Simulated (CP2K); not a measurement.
# revPBE-D3(BJ)/TZV2P-MOLOPT-PBE-GTH (core potential) run of GeH4 (SMILES [GeH4])

Aim: the vertical singlet–triplet gap of GeH4 at revPBE-D3(BJ)/TZV2P-MOLOPT-PBE-GTH (core potential), from 2 runs. 

The calculation is run with CP2K 2026.2.

2 further runs of the same task are left out: 1 that didn't finish, 1 set aside as unsound or not needed.

## Step 1: The system as given

The species is GeH4 (5 atoms), meant as a singlet with charge 0. As SMILES, `[GeH4]`. The shape is that of a PBE0-D4/def2-TZVP optimisation.

Bond lengths: Ge1–H2 1.534 Å, Ge1–H3 1.534 Å, Ge1–H4 1.534 Å, Ge1–H5 1.534 Å. Angles: H2–Ge1–H3 109.5°, H2–Ge1–H4 109.5°, H2–Ge1–H5 109.5°, H3–Ge1–H4 109.5°, H3–Ge1–H5 109.5°, H4–Ge1–H5 109.5°.

## Step 2: The energy at revPBE-D3(BJ)/TZV2P-MOLOPT-PBE-GTH (core potential)

The input, molecule.xyz:

```xyz
5

Ge     0.000100     0.000100     0.000000
H      1.148100    -0.756300     0.680600
H     -1.238800    -0.030000     0.904200
H     -0.329200    -0.669100    -1.340600
H      0.419800     1.455400    -0.244100
```

The input, calc.inp:

```
&GLOBAL
   PROJECT_NAME calc
   RUN_TYPE ENERGY
   PRINT_LEVEL MEDIUM
&END GLOBAL

&FORCE_EVAL
   METHOD QS
   &DFT
      BASIS_SET_FILE_NAME BASIS_MOLOPT_UZH
      POTENTIAL_FILE_NAME POTENTIAL_UZH
      &QS
         METHOD GPW
         EPS_DEFAULT 1.0E-10
      &END QS
      &MGRID
         CUTOFF 400
         REL_CUTOFF 50
         NGRIDS 4
      &END MGRID
      &POISSON
         PERIODIC NONE
         POISSON_SOLVER MULTIPOLE
      &END POISSON
      &SCF
         SCF_GUESS ATOMIC
         EPS_SCF 1.0E-06
         MAX_SCF 150
         ADDED_MOS 5
         &DIAGONALIZATION
            ALGORITHM STANDARD
         &END DIAGONALIZATION
         &MIXING
            METHOD DIRECT_P_MIXING
            ALPHA 0.4
         &END MIXING
      &END SCF
      &XC
         &XC_FUNCTIONAL
            &PBE
               PARAMETRIZATION REVPBE
            &END PBE
         &END XC_FUNCTIONAL
         &VDW_POTENTIAL
            POTENTIAL_TYPE PAIR_POTENTIAL
            &PAIR_POTENTIAL
               TYPE DFTD3(BJ)
               PARAMETER_FILE_NAME dftd3.dat
               REFERENCE_FUNCTIONAL revPBE
               R_CUTOFF 15
            &END PAIR_POTENTIAL
         &END VDW_POTENTIAL
      &END XC
      &PRINT
         &MOMENTS
            PERIODIC F
            REFERENCE COM
            MAX_MOMENT 1
         &END MOMENTS
         &MO ON
            ENERGIES T
            OCCUPATION_NUMBERS T
            NDIGITS 6
            &EACH
               QS_SCF 0
            &END EACH
            ADD_LAST NUMERIC
         &END MO
         &HIRSHFELD OFF
         &END HIRSHFELD
      &END PRINT
   &END DFT
   &SUBSYS
      &CELL
         ABC 9.4 9.2 9.2
         PERIODIC NONE
      &END CELL
      &TOPOLOGY
         COORD_FILE_NAME molecule.xyz
         COORD_FILE_FORMAT XYZ
         &CENTER_COORDINATES
         &END CENTER_COORDINATES
      &END TOPOLOGY
      &KIND Ge
         BASIS_SET TZV2P-MOLOPT-PBE-GTH-q4
         POTENTIAL GTH-PBE-q4
      &END KIND
      &KIND H
         BASIS_SET TZV2P-MOLOPT-PBE-GTH-q1
         POTENTIAL GTH-PBE-q1
      &END KIND
   &END SUBSYS
&END FORCE_EVAL
```

Command:

```sh
$ OMP_NUM_THREADS=1 cp2k.psmp calc.inp > calc.out
```

The program printed:

```text
CP2K| version string:                                       CP2K version 2026.2
[...]
 GLOBAL| Method name                                                        CP2K
[...]
 GLOBAL| Run type                                                         ENERGY
[...]
 DFT| Spin restricted Kohn-Sham (RKS) calculation                            RKS
 DFT| Multiplicity                                                             1
[...]
 DFT| Charge                                                                   0
[...]
 FUNCTIONAL| PBE:
[...]
 QS| Method:                                                                 GPW
[...]
 QS| Density cutoff [a.u.]:                                                200.0
[...]
 QS| Relative density cutoff [a.u.]:                                        25.0
[...]
                             - Atoms:                                          5
[...]
                             - Spherical basis functions:                     85
[...]
 Number of electrons:                                                          8
[...]
     1 P_Mix/Diag. 0.40E+00    0.8     1.11477308        -5.9215055769 -5.92E+00
[...]
    13 DIIS/Diag.  0.26E-06    0.9     0.00000056        -6.2707495087 -5.29E-13
  *** SCF run converged in    13 steps ***
[...]
  Overlap energy of the core charge distribution:               0.00000272248505
  Self energy of the core charge distribution:                -13.97672161387586
  Core Hamiltonian energy:                                      3.86662280728359
  Hartree energy:                                               6.39514315625622
  Exchange-correlation energy:                                 -2.55120585966360
  Dispersion energy:                                           -0.00459072115486
  Total energy:                                                -6.27074950866947
[...]
                     Mulliken Population Analysis
 #  Atom  Element  Kind  Atomic population                           Net charge
       1     Ge       1          3.598015                              0.401985
       2     H        2          1.100723                             -0.100723
       3     H        2          1.100570                             -0.100570
       4     H        2          1.100464                             -0.100464
       5     H        2          1.100228                             -0.100228
 # Total charge                              8.000000                 -0.000000
[...]
  Dipole moment [Debye]
    X= -0.4061888E-04 Y=  0.3739301E-02 Z= -0.2175146E-02  Total=      0.0043261
 ENERGY| Total FORCE_EVAL ( QS ) energy [hartree]             -6.270749508669465
[...]
```

It took 12 s on 1 thread of Arm Neoverse V2, shared host; peak memory 0.73 GiB.

## Step 3: The triplet

The input, qs.inp:

```
&GLOBAL
  PROJECT_NAME qs
  RUN_TYPE ENERGY
  PRINT_LEVEL MEDIUM
&END GLOBAL
&FORCE_EVAL
  METHOD QS
  &DFT
    BASIS_SET_FILE_NAME BASIS_MOLOPT_UZH
    POTENTIAL_FILE_NAME POTENTIAL_UZH
    CHARGE 0
    MULTIPLICITY 3
    LSD T
    &QS
      METHOD GPW
      EPS_DEFAULT 1.0E-10
    &END QS
    &MGRID
      CUTOFF 400
      REL_CUTOFF 50
      NGRIDS 4
    &END MGRID
    &POISSON
      PERIODIC NONE
      POISSON_SOLVER MULTIPOLE
    &END POISSON
    &SCF
      SCF_GUESS ATOMIC
      EPS_SCF 1.0E-06
      MAX_SCF 40
      &OT ON
        MINIMIZER DIIS
        PRECONDITIONER FULL_ALL
      &END OT
      &OUTER_SCF
        EPS_SCF 1.0E-06
        MAX_SCF 8
      &END OUTER_SCF
    &END SCF
    &XC
      &XC_FUNCTIONAL
        &PBE
          PARAMETRIZATION REVPBE
        &END PBE
      &END XC_FUNCTIONAL
      &VDW_POTENTIAL
        POTENTIAL_TYPE PAIR_POTENTIAL
        &PAIR_POTENTIAL
          TYPE DFTD3(BJ)
          PARAMETER_FILE_NAME dftd3.dat
          REFERENCE_FUNCTIONAL revPBE
          R_CUTOFF 15
        &END PAIR_POTENTIAL
      &END VDW_POTENTIAL
    &END XC
    &PRINT
      &MOMENTS
        PERIODIC F
        REFERENCE COM
        MAX_MOMENT 1
      &END MOMENTS
      &MO_CUBES
        NLUMO 3
        NHOMO -1
        WRITE_CUBE F
      &END MO_CUBES
      &HIRSHFELD OFF
      &END HIRSHFELD
    &END PRINT
  &END DFT
  &SUBSYS
    &CELL
      ABC [angstrom] 9.4 9.2 9.2
      PERIODIC NONE
    &END CELL
    &COORD
      Ge     4.745450     4.250550     4.818200
      H      5.893450     3.494150     5.498800
      H      3.506550     4.220450     5.722400
      H      4.416150     3.581350     3.477600
      H      5.165150     5.705850     4.574100
    &END COORD
    &KIND Ge
      BASIS_SET TZV2P-MOLOPT-PBE-GTH-q4
      POTENTIAL GTH-PBE-q4
    &END KIND
    &KIND H
      BASIS_SET TZV2P-MOLOPT-PBE-GTH-q1
      POTENTIAL GTH-PBE-q1
    &END KIND
  &END SUBSYS
&END FORCE_EVAL
```

Command:

```sh
$ OMP_NUM_THREADS=1 cp2k.psmp -i qs.inp > qs.out 2>&1
```

The program printed:

```text
CP2K| version string:                                       CP2K version 2026.2
[...]
 GLOBAL| Method name                                                        CP2K
[...]
 GLOBAL| Run type                                                         ENERGY
[...]
 DFT| Spin unrestricted (spin-polarized) Kohn-Sham calculation               UKS
 DFT| Multiplicity                                                             3
[...]
 DFT| Charge                                                                   0
[...]
 FUNCTIONAL| PBE:
[...]
 QS| Method:                                                                 GPW
[...]
 QS| Density cutoff [a.u.]:                                                200.0
[...]
 QS| Relative density cutoff [a.u.]:                                        25.0
[...]
                             - Atoms:                                          5
[...]
                             - Spherical basis functions:                     85
[...]
 Number of electrons:                                                          5
[...]
     1 OT DIIS     0.15E+00    1.4     0.06790093        -5.4631487135 -5.46E+00
[...]
    29 OT DIIS     0.15E+00    1.5     0.00000096        -5.9742278104 -5.17E-10
  *** SCF run converged in    29 steps ***
[...]
  Overlap energy of the core charge distribution:               0.00000272248505
  Self energy of the core charge distribution:                -13.97672161387586
  Core Hamiltonian energy:                                      4.03596036341294
  Hartree energy:                                               6.48909005945161
  Exchange-correlation energy:                                 -2.51796862067851
  Dispersion energy:                                           -0.00459072115486
  Total energy:                                                -5.97422781035963
[...]
                     Mulliken Population Analysis
 #  Atom  Element  Kind  Atomic population (alpha,beta) Net charge  Spin moment
       1     Ge       1         2.348324     1.414201     0.237475     0.934123
       2     H        2         0.582585     0.498278    -0.080863     0.084306
       3     H        2         0.904294     0.090698     0.005008     0.813595
       4     H        2         0.582406     0.498362    -0.080768     0.084044
       5     H        2         0.582392     0.498461    -0.080853     0.083932
 # Total charge and spin        5.000000     3.000000     0.000000     2.000000
[...]
  Dipole moment [Debye]
    X= -0.1008756E+01 Y= -0.1887458E-01 Z=  0.7384857E+00  Total=      1.2503223
[...]
 HOMO - LUMO gap [eV] :    0.728304
 ENERGY| Total FORCE_EVAL ( QS ) energy [hartree]             -5.974227810359627
[...]
```

Wall time 46 s (1 thread of Arm Neoverse V2, shared host); peak memory 0.93 GiB.

## Step 4: Outcome

At revPBE-D3(BJ)/TZV2P-MOLOPT-PBE-GTH (core potential):

| quantity | value |
| --- | --- |
| singlet: total energy | -6.27075 Eh |
| singlet: dipole moment | 0.00 D |
| singlet: HOMO energy | -8.30 eV |
| singlet: LUMO energy | 0.59 eV |
| singlet: HOMO–LUMO gap | 8.89 eV |
| singlet: dispersion energy | -12.05 kJ/mol |
| triplet: total energy | -5.97423 Eh |
| triplet: dipole moment | 1.25 D |
| triplet: HOMO energy (highest over α and β) | -1.02 eV |
| triplet: dispersion energy | -12.05 kJ/mol |
| triplet: ⟨S²⟩ | 2.002 |
| vertical energy of the triplet above the singlet | 8.069 eV |

In words: At this shape the triplet lies 8.07 eV (186 kcal/mol) above the singlet.
